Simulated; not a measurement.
# doublet GeO+ at 5 levels

Wanted: a comparison of 5 runs (UHF/STO-3G, U-r2SCAN0/STO-3G, UB2PLYP/STO-3G, UMP2/STO-3G, UCCSDT(Q)/STO-3G) of doublet GeO+. 

Program for the calculation: unnamed code.

28 further runs of the same task are left out: 24 that didn't finish, 4 set aside as unsound or not needed.

**1. The structure to begin with**

GeO+ has 2 atoms, charge +1, and is taken as a doublet. SMILES of the parent species: `[O]=[Ge]`. The coordinates come from a PBE0-D4/def2-TZVP relaxation. That shape belongs to the parent species and isn't relaxed for this state.

Bond lengths: O1–Ge2 1.623 Å.

**2. The energy at UHF/STO-3G (run 1)**

Input file input.yaml:

```yaml
crystal:
  periodic: [false, false, false]
  atoms:
    - {symbol: O, position_ang: [-0.000000, -0.000000, -0.023040]}
    - {symbol: Ge, position_ang: [0.000000, 0.000000, 1.599530]}
basis:
  gaussian:
    orbitals: STO-3G
total_charge: 1
magnetization:
  spin_polarized: true
  initial_magnetization: 1
hamiltonian:
  xc: hf
accuracy: high
```

On the command line:

```
dft run input.yaml --threads 1 --pin off --max-ram 3480MiB --events-out events.jsonl --progress --plain --runs-dir runs
```

Standard output:

```text
Warning: RAYON_NUM_THREADS=1 ignored (pool sized by the plan → 1); use --threads N
Functional definition: HF
  name "HF"
  exchange = exact_x
  correlation = 0
303 factors; integrals over basis functions are off by at most 2.6e-8 eV
mean field evaluation 1: about -57817.6132 eV, gradient 3.5e1 eV
mean field evaluation 2: about -57817.6499 eV, gradient 3.5e1 eV
mean field evaluation 4: about -57831.2013 eV, gradient 1.1e1 eV
mean field evaluation 8: about -57832.8846 eV, gradient 7.6e-1 eV
mean field evaluation 16: about -57832.9002 eV, gradient 7.8e-5 eV
mean field evaluation 32: about -57833.5652 eV, gradient 4.0e-3 eV
mean field evaluation 64: about -57833.5632 eV, gradient 8.2e-2 eV
mean field evaluation 96: about -57830.0951 eV, gradient 7.0e0 eV
mean field evaluation 128: about -57828.5853 eV, gradient 8.3e0 eV
mean field evaluation 160: about -57825.8320 eV, gradient 6.2e0 eV
mean field evaluation 192: about -57832.9002 eV, gradient 6.4e-4 eV
mean field evaluation 224: about -57830.4452 eV, gradient 1.1e1 eV
mean field -57833.56519833 eV, -2125.3443200401 hartree, gradient 1.6e-8 eV, S^2 0.776319; 10 other end points of the search recorded, 0 dependent functions left out
reference -57833.56519833 eV, -2125.3443200401 hartree; 20, 19 occupied and 3, 4 virtual orbitals, 303 factors
Total energy: -57833.56519833 eV, -2125.3443200401 hartree
```

Wall time 0.62 s (1 thread of Arm Neoverse V2, shared host).

**3. A single-point energy at U-r2SCAN0/STO-3G (run 2)**

Input file in.yaml:

```yaml
basis:
  gaussian: {orbitals: STO-3G}
crystal:
  periodic: [false, false, false]
  atoms:
    - symbol: O
      position_ang: [-0.000000, -0.000000, -0.023040]
    - symbol: Ge
      position_ang: [0.000000, 0.000000, 1.599530]
total_charge: 1
hamiltonian: {xc: {name: r2SCAN0}}
magnetization: {spin_polarized: true, initial_magnetization: 1}
accuracy: high
```

On the command line:

```
dft run in.yaml --threads 1 --pin off --max-ram 3480MiB --events-out events.jsonl --progress --plain --runs-dir runs
```

Standard output:

```text
Warning: RAYON_NUM_THREADS=1 ignored (pool sized by the plan → 1); use --threads N
Functional definition: r2SCAN0
  name "r2SCAN0"
  parameter a = 0.25
  parameter k0 = 0.174
  parameter k1 = 0.065
  parameter a1 = 4.9479
  exchange = (1 - a)*r2scan_x(k0 = k0, k1 = k1, a1 = a1) + a*exact_x
  correlation = r2scan_c
303 factors; integrals over basis functions are off by at most 2.6e-8 eV
mean field evaluation 1: about -57850.4979 eV, gradient 5.1e1 eV
mean field evaluation 2: about -57711.8679 eV, gradient 1.1e2 eV
mean field evaluation 4: about -57877.9870 eV, gradient 7.7e0 eV
mean field evaluation 8: about -57878.3718 eV, gradient 6.1e-1 eV
mean field evaluation 16: about -57878.3860 eV, gradient 8.0e-4 eV
mean field evaluation 32: about -57878.0301 eV, gradient 4.0e0 eV
mean field -57878.38599495 eV, -2126.9914539353 hartree, gradient 4.5e-8 eV, S^2 0.765073; 1 other end points of the search recorded, 0 dependent functions left out
reference -57878.38599532 eV, -2126.9914539490 hartree; 20, 19 occupied and 3, 4 virtual orbitals, 303 factors
Total energy: -57878.38599532 eV, -2126.9914539490 hartree
```

Wall time 4.8 s (1 thread of Arm Neoverse V2, shared host); peak memory 0.18 GiB.

Runs 3 to 4 aren't shown in full; the table further down has their settings and results.

**4. A single-point energy at UCCSDT(Q)/STO-3G (run 5)**

Input file input.yaml:

```yaml
basis:
  gaussian:
    orbitals: STO-3G
crystal:
  periodic: [false, false, false]
  atoms:
    - {symbol: O, position_ang: [-0.000000, -0.000000, -0.023040]}
    - {symbol: Ge, position_ang: [0.000000, 0.000000, 1.599530]}
total_charge: 1
magnetization:
  spin_polarized: true
  initial_magnetization: 1
correlation:
  method: ccsdt_q
  frozen_orbitals: {Ge: 9, O: 1}
accuracy: high
scf:
  omitted_lower_state_checks: [cluster_reference, increment]
```

On the command line:

```
dft run input.yaml --threads 1 --pin off --max-ram 3480MiB --events-out events.jsonl --progress --plain --runs-dir runs
```

Standard output:

```text
Warning: RAYON_NUM_THREADS=1 ignored (pool sized by the plan → 1); use --threads N
[... 20 lines left out ...]
10 core orbitals not correlated: weight in the atoms' cores, before any rotation towards them, 1.000 or more for the frozen orbitals, at most 0.000 for the correlated occupied ones
[... 70 lines left out ...]
Total energy: -57835.74793547 eV, -2125.4245341506 hartree
Checks for a lower state left out: cluster_reference, increment
```

Run time: 4.5 s. Hardware: 1 thread of Arm Neoverse V2, shared host; peak memory 0.19 GiB.

**5. Overview of the runs**

```tsv
run	level	frozen core orbitals	energy (Eh)	⟨S²⟩	wall time
1	UHF/STO-3G	–	-2125.344320	0.776	0.62 s
2	U-r2SCAN0/STO-3G	–	-2126.991454	0.765	4.8 s
3	UB2PLYP/STO-3G	10	-2126.505332	0.819	5.4 s
4	UMP2/STO-3G	10	-2125.400980	0.776	1 s
5	UCCSDT(Q)/STO-3G	10	-2125.424534	0.776	4.5 s
```

**6. Summary of results**

| quantity | value |
| --- | --- |
| run 5: total energy | -2125.42453 Eh |
| run 5: correlation energy (10 core orbitals frozen) | -80.2 mEh |
| run 5: ⟨S²⟩ of the reference determinant | 0.776 |
| run 5: T1 diagnostic | 0.028 |

Below the UHF energy at the same shape and in the same basis (STO-3G): UMP2 -56.7 mEh; UCCSDT(Q) -80.2 mEh. Totals of different functionals can't be ranked against each other. In runs 1, 2, 3, 4, 5 the basis is minimal, so the values are rough. All runs together took 16 s, the longest 5.4 s.
